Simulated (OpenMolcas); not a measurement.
**Ho²⁺ among point charges: CASSCF levels and susceptibility**

How does a field of 3 point charges split the states of Ho²⁺, and what χT follows?

The numbers are computed with OpenMolcas 26.06 (state-averaged CASSCF, spin-orbit coupling by RASSI with atomic mean-field integrals), except any that are marked as measured or tabulated.

## Step 1: The system

```
Species                           : Ho²⁺ (holmium, Z = 67, 65 electrons)
Basis                             : ANO-RCC-VDZP [7s6p4d2f1g], 68 functions
Scalar Hamiltonian                : DKH2, point nucleus
Inactive shells                   : 1s 2s 2p 3s 3p 3d 4s 4p 4d 5s 5p
Active space                      : 11 electrons in 7 orbitals (4f)
Some configurations of this space : 4f¹¹
Orbitals                          : optimised for the highest spin of each parity, averaged over all roots
```

Outer shells as boxes (Hund's rule):

4f11
```
4f [↑↓][↑↓][↑↓][↑↓][↑ ][↑ ][↑ ]
```

The ion sits among 3 point charges of -0.5 e arranged as a planar triangle (D3h), 2.48 Å from the ion.

The work runs as a chain of OpenMolcas steps in one folder; each step below is one input file. Labels, J, g values, rates, χT and fits are worked out afterwards by a script from the matrices that RASSI stores.

## Step 2: GATEWAY and SEWARD: basis and integrals

File a.inp:

```
&GATEWAY
Coord
1

Ho 0.0 0.0 0.0
Basis=ANO-RCC-VDZP
Group=NoSym
NoMove
AngMom=0.0 0.0 0.0
AMFI
XField
3 Angstrom 0
2.480000 0.000000 0.000000 -0.500000
-1.240000 2.147743 0.000000 -0.500000
-1.240000 -2.147743 0.000000 -0.500000
&SEWARD
```

Started as:

```bash
OMP_NUM_THREADS=1 MOLCAS_MEM=2252 MOLCAS_PROJECT=a pymolcas a.inp > a.log
```

The log of the run:

```text
Basis set label: HO.ANO-RCC...7S6P4D2F1G.

      Electronic valence basis set:
      ------------------
      Associated Effective Charge  67.000000 au
      Associated Actual Charge     67.000000 au
      Nuclear Model: Point charge

      Shell  nPrim  nBasis  Cartesian Spherical Contaminant
         s      25       7        X
         p      22       6        X
         d      15       4                 X
         f      11       2                 X
         g       4       1                 X
                  Relativistic Douglas-Kroll-Hess integrals:
                    - DKH order of Hamiltonian: 2
                    - DKH order of Properties : 0
                  Atomic mean-field integrals
```

## Step 3: Reference wave functions, quartets, 35 roots

File a.inp:

```
&RASSCF
FileOrb=start.orb
Symmetry=1
Spin=4
nActEl=11 0 0
Inactive=27
Ras2=7
CIRoot=35 35 1
SDav=35
CIMx=300
Iter=120 100
PrWF=0.3
OrbListing=Nothing
MaxOrb=0
>>> COPY $Project.JobIph JOB001
```

start.orb holds the contracted functions of the basis, ordered by shell, or the orbitals of the step before.

The log of the run (excerpt; [...] marks lines left out):

```text
[...]
      Number of active orbitals                  7
[...]
      Spin quantum number                      1.5
[...]
      Active orbitals                            7
[...]
      Number of CSFs                            35
      Number of root(s) required                35
[...]
      Convergence after 13 iterations
[...]
      Natural orbitals and occupation numbers for root  1
      sym 1:   1.505925   1.499979   1.500047   1.999891   1.500047   1.499979   1.494133
      Natural orbitals and occupation numbers for root  2
      sym 1:   1.500384   1.500000   1.500000   2.000000   1.500000   1.500000   1.499616
      Natural orbitals and occupation numbers for root  3
      sym 1:   1.514395   1.000202   2.000000   1.999798   1.485605   1.514323   1.485677
::    RASSCF root number  1 Total energy: -12604.89540969
::    RASSCF root number  2 Total energy: -12604.89540953
::    RASSCF root number  3 Total energy: -12604.89510697
[...]
::    RASSCF root number 27 Total energy: -12604.77416386
::    RASSCF root number 28 Total energy: -12604.77416386
::    RASSCF root number 29 Total energy: -12604.77407618
::    RASSCF root number 30 Total energy: -12604.77404236
```

## Step 4: Reference wave functions, doublets, 112 roots

File a.inp:

```
&RASSCF
FileOrb=start.orb
Symmetry=1
Spin=2
nActEl=11 0 0
Inactive=27
Ras2=7
CIRoot=112 112 1
SDav=112
CIMx=300
Iter=120 100
PrWF=0.3
OrbListing=Nothing
MaxOrb=0
CIOnly
>>> COPY $Project.JobIph JOB002
```

The log of the run (excerpt; [...] marks lines left out):

```text
[...]
      Number of active orbitals                  7
[...]
      Spin quantum number                      0.5
[...]
      Active orbitals                            7
[...]
      Number of CSFs                           112
      Number of root(s) required               112
[...]
      Natural orbitals and occupation numbers for root  1
      sym 1:   1.551852   1.551294   1.616353   1.616353   1.563127   1.551294   1.549726
      Natural orbitals and occupation numbers for root  2
      sym 1:   1.549707   1.616461   1.587417   1.595065   1.539316   1.564260   1.547774
      Natural orbitals and occupation numbers for root  3
      sym 1:   1.549763   1.539278   1.587382   1.595092   1.616443   1.564316   1.547726
::    RASSCF root number  1 Total energy: -12604.81987197
::    RASSCF root number  2 Total energy: -12604.81985516
::    RASSCF root number  3 Total energy: -12604.81985516
[...]
::    RASSCF root number 27 Total energy: -12604.78118430
::    RASSCF root number 28 Total energy: -12604.78118430
::    RASSCF root number 29 Total energy: -12604.78069576
::    RASSCF root number 30 Total energy: -12604.78069137
```

CIOnly: the orbitals of an earlier block are kept, and only the CI is solved.

## Step 5: RASSI: spin-orbit coupling between the states

File a.inp:

```
&RASSI
NrOfJobIphs=2 35 73
1 2 3 4 5 6 7 8 9 10 11 12 13 14 15 16 17 18 19 20 21 22 23 24 25 26 27
28 29 30 31 32 33 34 35
1 2 3 4 5 6 7 8 9 10 11 12 13 14 15 16 17 18 19 20 21 22 23 24 25 26 27
28 29 30 31 32 33 34 35 36 37 38 39 40 41 42 43 44 45 46 47 48 49 50 51
52 53 54 55 56 57 58 59 60 61 62 63 64 65 66 67 68 69 70 71 72 73
IphNames
JOB001
JOB002
EJob
SpinOrbit
DIPRint=1.0
SOCoupling=1000.0
Subsets=2
Property=9
'ANGMOM' 1 'ANGMOM' 2 'ANGMOM' 3 'MLTPL  1' 1 'MLTPL  1' 2 'MLTPL  1' 3
'AMFI' 1 'AMFI' 2 'AMFI' 3
SOProperty=3
'ANGMOM' 1 'ANGMOM' 2 'ANGMOM' 3
```

The log of the run:

```text
SPIN-FREE ENERGIES:
  (Shifted by EMIN (a.u.) =     -12604.8954096940)

 SF State       Relative EMIN(au)   Rel lowest level(eV)    D:o, cm**(-1)      L_eff

     1             0.0000000000        0.0000000000              0.0000         6.0
     2             0.0000001630        0.0000044366              0.0358         6.0
     3             0.0003027269        0.0082376176             66.4409         6.0
     4             0.0003027269        0.0082376176             66.4409         6.0
     5             0.0005447710        0.0148239739            119.5634         6.0
     6             0.0005447710        0.0148239739            119.5634         6.0
     7             0.0007452743        0.0202799473            163.5688         6.0
     8             0.0007997209        0.0217615145            175.5185         6.0
     9             0.0009719539        0.0264482118            213.3192         6.0
    10             0.0009719539        0.0264482118            213.3192         6.0
    11             0.0011087699        0.0301711649            243.3469         6.0
    12             0.0011087699        0.0301711649            243.3469         6.0
    13             0.0011580694        0.0315126732            254.1669         6.0
    36             0.0755377232        2.0554861612          16578.6139         5.0
    37             0.0755545322        2.0559435586          16582.3031         5.0
    38             0.0755545322        2.0559435586          16582.3031         5.0
    39             0.0756069593        2.0573701735          16593.8095         5.0
    40             0.0756069593        2.0573701735          16593.8095         5.0
    41             0.0756922539        2.0596911557          16612.5295         5.0
    42             0.0756992394        2.0598812424          16614.0627         5.0
    43             0.0758129010        2.0629741320          16639.0085         5.0
    44             0.0758129010        2.0629741320          16639.0085         5.0
    45             0.0759486065        2.0666668674          16668.7924         5.0
    46             0.0759486065        2.0666668674          16668.7924         5.0
    14             0.0767625802        2.0888162194          16847.4390         3.0
    15             0.0768599668        2.0914662448          16868.8129         3.0
    16             0.0768599668        2.0914662448          16868.8129         3.0
    17             0.0771944740        2.1005686479          16942.2287         3.0
    18             0.0771944740        2.1005686479          16942.2287         3.0
    19             0.0773208527        2.1040075886          16969.9657         0.0
    20             0.0780570794        2.1240413377          17131.5487         3.0
    21             0.0780902587        2.1249441906          17138.8307         3.0
    47             0.1001169323        2.7243205141          21973.1268         4.0
    48             0.1002174974        2.7270570308          21995.1983         4.0
    49             0.1002174974        2.7270570308          21995.1983         4.0
    50             0.1005045448        2.7348679867          22058.1979         4.0
    51             0.1005045448        2.7348679867          22058.1979         4.0
    52             0.1009414007        2.7467554420          22154.0767         4.0
    53             0.1009426851        2.7467903930          22154.3586         4.0
    54             0.1014910029        2.7617108808          22274.7005         4.0
Eigenvalues of complex Hamiltonian:
   -----------------------------------
  (Shifted by EMIN (a.u.) =     -12604.8954096940)

 SO State       Relative EMIN(au)   Rel lowest level(eV)    D:o, cm**(-1)     J-value

     1            -0.0307313478        0.0000000000              0.0000         2.3
     2            -0.0307313478        0.0000000000              0.0000         2.3
     3            -0.0304727437        0.0070369768             56.7570         4.2
     4            -0.0304727437        0.0070369768             56.7570         4.2
     5            -0.0302527156        0.0130242476            105.0476         5.3
     6            -0.0302527156        0.0130242476            105.0476         5.3
     7            -0.0300516032        0.0184967925            149.1867         6.1
     8            -0.0300516032        0.0184967925            149.1867         6.1
     9            -0.0298696905        0.0234468897            189.1119         6.7
    10            -0.0298696905        0.0234468897            189.1119         6.7
    11            -0.0297098233        0.0277970973            224.1987         7.1
    12            -0.0297098233        0.0277970973            224.1987         7.1
    13            -0.0295973169        0.0308585529            248.8910         7.4
    14            -0.0295973169        0.0308585529            248.8910         7.4
    15            -0.0295371267        0.0324964114            262.1012         7.5
    16            -0.0295371267        0.0324964114            262.1012         7.5
    17            -0.0055194950        0.6860494655           5533.3621         2.1
    18            -0.0055194950        0.6860494655           5533.3621         2.1
    19            -0.0052590892        0.6931354682           5590.5146         3.8
    20            -0.0052590892        0.6931354682           5590.5146         3.8
    21            -0.0050262580        0.6994711280           5641.6151         4.9
    22            -0.0050262580        0.6994711280           5641.6151         4.9
    23            -0.0048207500        0.7050632853           5686.7189         5.6
    24            -0.0048207500        0.7050632853           5686.7189         5.6
    25            -0.0046498258        0.7097143696           5724.2324         6.0
    26            -0.0046498258        0.7097143696           5724.2324         6.0
    27            -0.0045270276        0.7130558797           5751.1835         6.3
    28            -0.0045270276        0.7130558797           5751.1835         6.3
    29            -0.0044622654        0.7148181476           5765.3972         6.5
    30            -0.0044622654        0.7148181476           5765.3972         6.5
    31             0.0107939037        1.1299596589           9113.7393         1.9
    32             0.0107939037        1.1299596589           9113.7393         1.9
    33             0.0110448202        1.1367874452           9168.8091         3.5
    34             0.0110448202        1.1367874452           9168.8091         3.5
    35             0.0112639277        1.1427496639           9216.8976         4.4
    36             0.0112639277        1.1427496639           9216.8976         4.4
    37             0.0114437626        1.1476432190           9256.3668         5.0
    38             0.0114437626        1.1476432190           9256.3668         5.0
    39             0.0115729313        1.1511580807           9284.7161         5.3
    40             0.0115729313        1.1511580807           9284.7161         5.3
    41             0.0116410592        1.1530119349           9299.6684         5.5
Weights of the five most important spin-orbit-free states for each spin-orbit state.

 SO State  Total energy (au)           Spin-free states, spin, and weights
 -------------------------------------------------------------------------------------------------------
    1        -0.030731       2 1.5  0.4899    1 1.5  0.4899   56 0.5  0.0100   57 0.5  0.0100   90 0.5  0.0001
    2        -0.030731       2 1.5  0.4899    1 1.5  0.4899   57 0.5  0.0100   56 0.5  0.0100   90 0.5  0.0001
    3        -0.030473       4 1.5  0.3901    3 1.5  0.3901    1 1.5  0.0998    2 1.5  0.0997   59 0.5  0.0093
    4        -0.030473       4 1.5  0.3901    3 1.5  0.3901    1 1.5  0.0998    2 1.5  0.0997   59 0.5  0.0093
    5        -0.030253       6 1.5  0.3049    5 1.5  0.3049    4 1.5  0.1699    3 1.5  0.1699    2 1.5  0.0144
    6        -0.030253       6 1.5  0.3049    5 1.5  0.3049    4 1.5  0.1699    3 1.5  0.1699    2 1.5  0.0144
    7        -0.030052       7 1.5  0.2397    8 1.5  0.2287    5 1.5  0.2147    6 1.5  0.2147    3 1.5  0.0397
    8        -0.030052       7 1.5  0.2397    8 1.5  0.2287    5 1.5  0.2147    6 1.5  0.2147    3 1.5  0.0397
    9        -0.029870       7 1.5  0.2737    8 1.5  0.1989    9 1.5  0.1736   10 1.5  0.1736    5 1.5  0.0743
   10        -0.029870       7 1.5  0.2737    8 1.5  0.1989    9 1.5  0.1736   10 1.5  0.1736    5 1.5  0.0743
   11        -0.029710       9 1.5  0.2433   10 1.5  0.2433    8 1.5  0.1479   12 1.5  0.1259   11 1.5  0.1259
   12        -0.029710       9 1.5  0.2433   10 1.5  0.2433    8 1.5  0.1479   12 1.5  0.1259   11 1.5  0.1259
```

These steps: 29 s of run time, 1 thread of Arm Neoverse V2, shared host.

Spin-free states:

```tsv
state	degeneracy	E (cm-1)	free-ion L (%)
quartet	2	0	I (100)
4E	2	66	I (100)
4E	2	120	I (100)
4A2	1	164	I (100)
4A1	1	176	I (100)
4E	2	213	I (100)
4E	2	243	I (100)
4A1	1	254	I (100)
2A2	1	16579	H (100)
2E	2	16582	H (100)
2E	2	16594	H (100)
2A1	1	16613	H (100)
2A2	1	16614	H (100)
2E	2	16639	H (100)
2E	2	16669	H (100)
4A2	1	16847	F (100)
4E	2	16869	F (100)
4E	2	16942	F (100)
4A1	1	16970	S (100)
4A2	1	17132	F (100)
4A1	1	17139	F (100)
2A1	1	21973	G (100)
2E	2	21995	G (100)
2E	2	22058	G (100)
```

With spin-orbit coupling:

```csv
E (cm-1),Degeneracy,Label,2S+1,J,abs mJ (%),g
0.0,2,E3/2,4,7.50,15/2 (100),0.00 0.00 17.97
56.8,2,E1/2,4,7.50,13/2 (100),0.01 0.01 15.56
105.0,2,E1/2,4,7.50,11/2 (100),0.01 0.01 13.16
149.2,2,E3/2,4,7.50,9/2 (100),0.00 0.00 10.75
189.1,2,E1/2,4,7.50,7/2 (99),2.05 2.05 8.18
224.2,2,E1/2,4,7.50,5/2 (99),2.05 2.05 5.78
248.9,2,E3/2,4,7.50,3/2 (100),0.00 0.00 3.56
262.1,2,E1/2,4,7.50,1/2 (100),1.19 9.58 9.58
5533,2,E1/2,4,6.50,13/2 (100),0.00 0.00 14.40
5591,2,E1/2,4,6.50,11/2 (100),0.00 0.00 12.17
5642,2,E3/2,4,6.50,9/2 (100),0.00 0.00 9.95
5687,2,E1/2,4,6.50,7/2 (100),0.61 0.61 7.70
5724,2,E1/2,4,6.50,5/2 (100),0.61 0.61 5.49
5751,2,E3/2,4,6.50,3/2 (100),0.00 0.00 3.30
5765,2,E1/2,4,6.50,1/2 (100),1.10 7.74 7.74
9114,2,E1/2,4,5.50,11/2 (100),0.00 0.00 10.76
9169,2,E3/2,4,5.50,9/2 (100),0.00 0.00 8.80
9217,2,E1/2,4,5.50,7/2 (100),0.23 0.23 6.84
9256,2,E1/2,4,5.50,5/2 (100),0.23 0.23 4.88
9285,2,E3/2,4,5.50,3/2 (100),0.00 0.00 2.93
9300,2,E1/2,4,5.50,1/2 (100),0.98 5.85 5.85
11628,2,E3/2,4,4.50,9/2 (100),0.00 0.00 6.93
11684,2,E1/2,4,4.50,7/2 (99),0.46 0.46 5.35
11729,2,E1/2,4,4.50,5/2 (99),0.46 0.46 3.82
```

The table of states holds 24 of 67 computed; the rest, higher up, is left out. Labels of spin-orbit levels are those of the rotation subgroup (D3 for D3h). Principal g values are given for doublets only; a zero marks a field direction without first-order Zeeman splitting.

Powder χT (cm³ K/mol): 10.16 at 2 K, 10.26 at 5 K, 10.42 at 10 K, 10.71 at 20 K, 11.12 at 50 K, 11.32 at 100 K, 11.38 at 150 K, 11.41 at 200 K, 11.42 at 250 K, 11.43 at 300 K.

Stevens parameters of the J = 15/2 multiplet, 262 cm⁻¹ wide (cm⁻¹): B20 = -1.553e+00, B40 = 6.525e-04, B60 = -2.311e-06, B66 = 3.597e-05.

## Step 6: Outcome

```
                                            quantity                                value
                                              method                               CASSCF
                              spin-free ground state  quartet, 2-fold in its orbital part
first state of the same spin within the active space                      4E at 66.4 cm⁻¹
                                        lowest level   2-fold E3/2, g = 0.00, 0.00, 17.97
                                          next level                            56.8 cm⁻¹
                                         χT at 300 K                      11.43 cm³ K/mol
                           effective moment at 300 K                              9.56 μB
```

What this shows: The spin-free ground state (quartet) comes to 100 % from free-ion I terms and keeps the highest spin of the shell. The doublets rest on orbitals optimised for another spin in at least one step, which raises them against the optimised states. Not all states of the active space went into the spin-orbit step. High states of lower spin are left out of the spin-orbit mixing, and CASSCF puts spin-flip levels too high. Point charges carry no covalency, so the field is a model and not that of real ligands.
